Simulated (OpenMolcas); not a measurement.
# A workflow on CH4Se (SMILES C[SeH])

Aim: the energy (HF/cc-pVDZ), then the energy (CASSCF(8,8)/cc-pVDZ), then the energy (CASPT2(8,8)/cc-pVDZ) of CH4Se. 

The results are computed with OpenMolcas 26.06.

## (1) The system as given

The species is CH4Se (6 atoms), meant as a singlet with charge 0. SMILES: `C[SeH]`. The coordinates come from a PBE0-D4/def2-TZVP relaxation.

Bond lengths: C1–Se2 1.949 Å, C1–H3 1.087 Å, C1–H4 1.089 Å, C1–H5 1.088 Å, Se2–H6 1.468 Å. Angles: C1–Se2–H6 95.4°, Se2–C1–H3 110.6°, Se2–C1–H4 106.0°, Se2–C1–H5 110.6°, H3–C1–H4 109.3°, H3–C1–H5 110.9°, H4–C1–H5 109.3°.

## (2) A single-point energy at HF/cc-pVDZ (RICD fitting) (run 1)

File step1.inp:

```
&GATEWAY
  Coord
  6
  bohr
  C     -0.25397919    -0.66801819    -0.74417415
  Se     1.61439303     0.48528167     2.21230237
  H     -2.26370292    -0.78083483    -0.33032413
  H      0.46090420    -2.55113027    -1.16633896
  H      0.09694295     0.56767373    -2.34836266
  H      0.34544194     2.94721686     2.37689752
  Basis=cc-pVDZ
  Group=NoSym
  RICD

&SEWARD

&SCF
  PrOrbitals=1 1
```

Started as:

```
export MOLCAS_MEM=1860
pymolcas step1.inp > step1.log
```

What it wrote (excerpt; [...] marks lines left out):

```text
--- Start Module: gateway ---
[...]
--- Stop Module: gateway /rc=_RC_ALL_IS_WELL_ ---
--- Start Module: seward ---
[...]
      Basis functions           61
--- Stop Module: seward /rc=_RC_ALL_IS_WELL_ ---
--- Start Module: scf ---
[...]
       Convergence after  10 Iterations
[...]
::    Total SCF energy                              -2440.0033840569
[...]
      Total spin, S                                     0.0000000000
[...]
      Total electronic charge=   44.000000
      Total            charge=   -0.000000
[...]
      Dipole Moment (debye):
      Origin of the operator (angstrom)=    0.6872    0.1707    0.9177
                   X= -1.0067E+00               Y=  8.6916E-02               Z= -1.1187E+00           Total=  1.5075E+00
      Quadrupole Moment (debye*angstrom):
[...]
--- Stop Module: scf /rc=_RC_ALL_IS_WELL_ ---
[...]
```

Wall time 2.4 s (1 thread of Arm Neoverse V1, shared host); peak memory 0.083 GiB.

## (3) The energy at CASSCF(8,8)/cc-pVDZ (RICD fitting) (run 2)

File step2.inp:

```
&GATEWAY
 COORD
 6
 bohr
 C     -0.25397919    -0.66801819    -0.74417415
 Se     1.61439303     0.48528167     2.21230237
 H     -2.26370292    -0.78083483    -0.33032413
 H      0.46090420    -2.55113027    -1.16633896
 H      0.09694295     0.56767373    -2.34836266
 H      0.34544194     2.94721686     2.37689752
 BASIS = cc-pVDZ
 GROUP = NoSym
 RICD

&SEWARD

&RASSCF
 FILEORB = $CurrDir/step1.ScfOrb
 SPIN = 1
 NACTEL = 8 0 0
 INACTIVE = 18
 RAS2 = 8
 ORBLISTING = Nothing
 ORBAPPEAR = Compact
```

Started as:

```
export MOLCAS_MEM=1860
pymolcas step2.inp > step2.log
```

What it wrote (excerpt; [...] marks lines left out):

```text
--- Start Module: gateway ---
[...]
--- Stop Module: gateway /rc=_RC_ALL_IS_WELL_ ---
--- Start Module: seward ---
[...]
      Basis functions           61
--- Stop Module: seward /rc=_RC_ALL_IS_WELL_ ---
--- Start Module: rasscf ---
[...]
      Number of active orbitals                  8
[...]
      Spin quantum number                      0.0
[...]
      Active orbitals                            8
[...]
      Number of CSFs                          1764
[...]
      Number of root(s) required                 1
[...]
      Convergence after 30 iterations
[...]
      printout of CI-coefficients larger than  0.05 for root  1
      energy=   -2440.069418
      conf/sym  11111111     Coeff  Weight
             1  22220000   0.97685 0.95424
            60  22020200  -0.06439 0.00415
            69  2ud2ud00  -0.07514 0.00565
            88  20222000  -0.08357 0.00698
           113  02220020  -0.08396 0.00705
           139  2uu2d00d  -0.05097 0.00260
      Natural orbitals and occupation numbers for root  1
      sym 1:   1.980770   1.963811   1.967929   1.994405   0.037927   0.027683   0.019067   0.008407
      ************************************************************************************************************************
      *                                                    Final results                                                     *
[...]
::    RASSCF root number  1 Total energy:  -2440.06941818
[...]
      Total electronic charge=   44.000000
      Total            charge=   -0.000000
[...]
      Dipole Moment (debye):
      Origin of the operator (angstrom)=    0.6872    0.1707    0.9177
                   X= -9.9671E-01               Y=  9.7796E-02               Z= -1.0578E+00           Total=  1.4567E+00
      Quadrupole Moment (debye*angstrom):
[...]
--- Stop Module: rasscf /rc=_RC_ALL_IS_WELL_ ---
[...]
```

Wall time 5.7 s (1 thread of Arm Neoverse V1, shared host); peak memory 0.083 GiB.

## (4) The energy at CASPT2(8,8)/cc-pVDZ (RICD fitting, ipea shift 0.25 Eh, pt2 variant SS) (run 3)

File step3.inp:

```
* CH4Se CASPT2
&GATEWAY
Coord
6
bohr
C     -0.25397919    -0.66801819    -0.74417415
Se     1.61439303     0.48528167     2.21230237
H     -2.26370292    -0.78083483    -0.33032413
H      0.46090420    -2.55113027    -1.16633896
H      0.09694295     0.56767373    -2.34836266
H      0.34544194     2.94721686     2.37689752
Basis=cc-pVDZ
Group=NoSym
RICD
&SEWARD
&RASSCF
FileOrb=$CurrDir/step2.RasOrb
Spin=1
Nactel=8 0 0
Inactive=18
Ras2=8
OrbListing=Nothing
OrbAppear=Compact
&CASPT2
Imaginary=0.2
```

Started as:

```
export MOLCAS_MEM=1860
pymolcas step3.inp > step3.log
```

What it wrote (excerpt; [...] marks lines left out):

```text
--- Start Module: gateway ---
[...]
--- Stop Module: gateway /rc=_RC_ALL_IS_WELL_ ---
[...]
      Basis functions           61
[...]
--- Start Module: rasscf ---
[...]
      Number of active orbitals                  8
[...]
      Spin quantum number                      0.0
[...]
      Active orbitals                            8
[...]
      Number of CSFs                          1764
[...]
      Number of root(s) required                 1
[...]
      Convergence after  5 iterations
[...]
      printout of CI-coefficients larger than  0.05 for root  1
      energy=   -2440.069418
      conf/sym  11111111     Coeff  Weight
             1  22220000  -0.97685 0.95424
            60  22020200   0.06438 0.00414
            69  2ud2ud00   0.07516 0.00565
            88  20222000   0.08357 0.00698
           113  02220020   0.08396 0.00705
           139  2uu2d00d   0.05097 0.00260
      Natural orbitals and occupation numbers for root  1
      sym 1:   1.980769   1.963811   1.967930   1.994406   0.037926   0.027683   0.019068   0.008407
      ************************************************************************************************************************
      *                                                    Final results                                                     *
[...]
::    RASSCF root number  1 Total energy:  -2440.06941818
[...]
      Total electronic charge=   44.000000
      Total            charge=   -0.000000
[...]
      Dipole Moment (debye):
      Origin of the operator (angstrom)=    0.6872    0.1707    0.9177
                   X= -9.9680E-01               Y=  9.7807E-02               Z= -1.0578E+00           Total=  1.4568E+00
      Quadrupole Moment (debye*angstrom):
[...]
--- Stop Module: rasscf /rc=_RC_ALL_IS_WELL_ ---
[...]
--- Start Module: caspt2 ---
[...]
      E2 (Variational):          -0.2111168807
      Total energy:           -2440.2805350629
[...]
      Reference weight:           0.92662
[...]
::    CASPT2 Root  1     Total energy:  -2440.28053506
[...]
--- Stop Module: caspt2 /rc=_RC_ALL_IS_WELL_ ---
[...]
```

It took 4.5 s on 1 thread of Arm Neoverse V1, shared host; peak memory 0.083 GiB.

## (5) What came out

| quantity | value |
| --- | --- |
| run 1, HF/cc-pVDZ: total energy | -2440.00338 Eh |
| run 1, HF/cc-pVDZ: dipole moment | 1.51 D |
| run 1, HF/cc-pVDZ: HOMO energy | -9.04 eV |
| run 1, HF/cc-pVDZ: LUMO energy | 3.83 eV |
| run 1, HF/cc-pVDZ: HOMO–LUMO gap | 12.87 eV |
| run 2, CASSCF(8,8)/cc-pVDZ: total energy | -2440.06942 Eh |
| run 2, CASSCF(8,8)/cc-pVDZ: dipole moment (CASSCF density) | 1.46 D |
| run 3, CASPT2(8,8)/cc-pVDZ: total energy | -2440.28054 Eh |
| run 3, CASPT2(8,8)/cc-pVDZ: dipole moment (CASSCF density) | 1.46 D |

What this shows: Mulliken charges (run 2, CASSCF(8,8)/cc-pVDZ) run from -0.18 on C1 to +0.07 on H3.
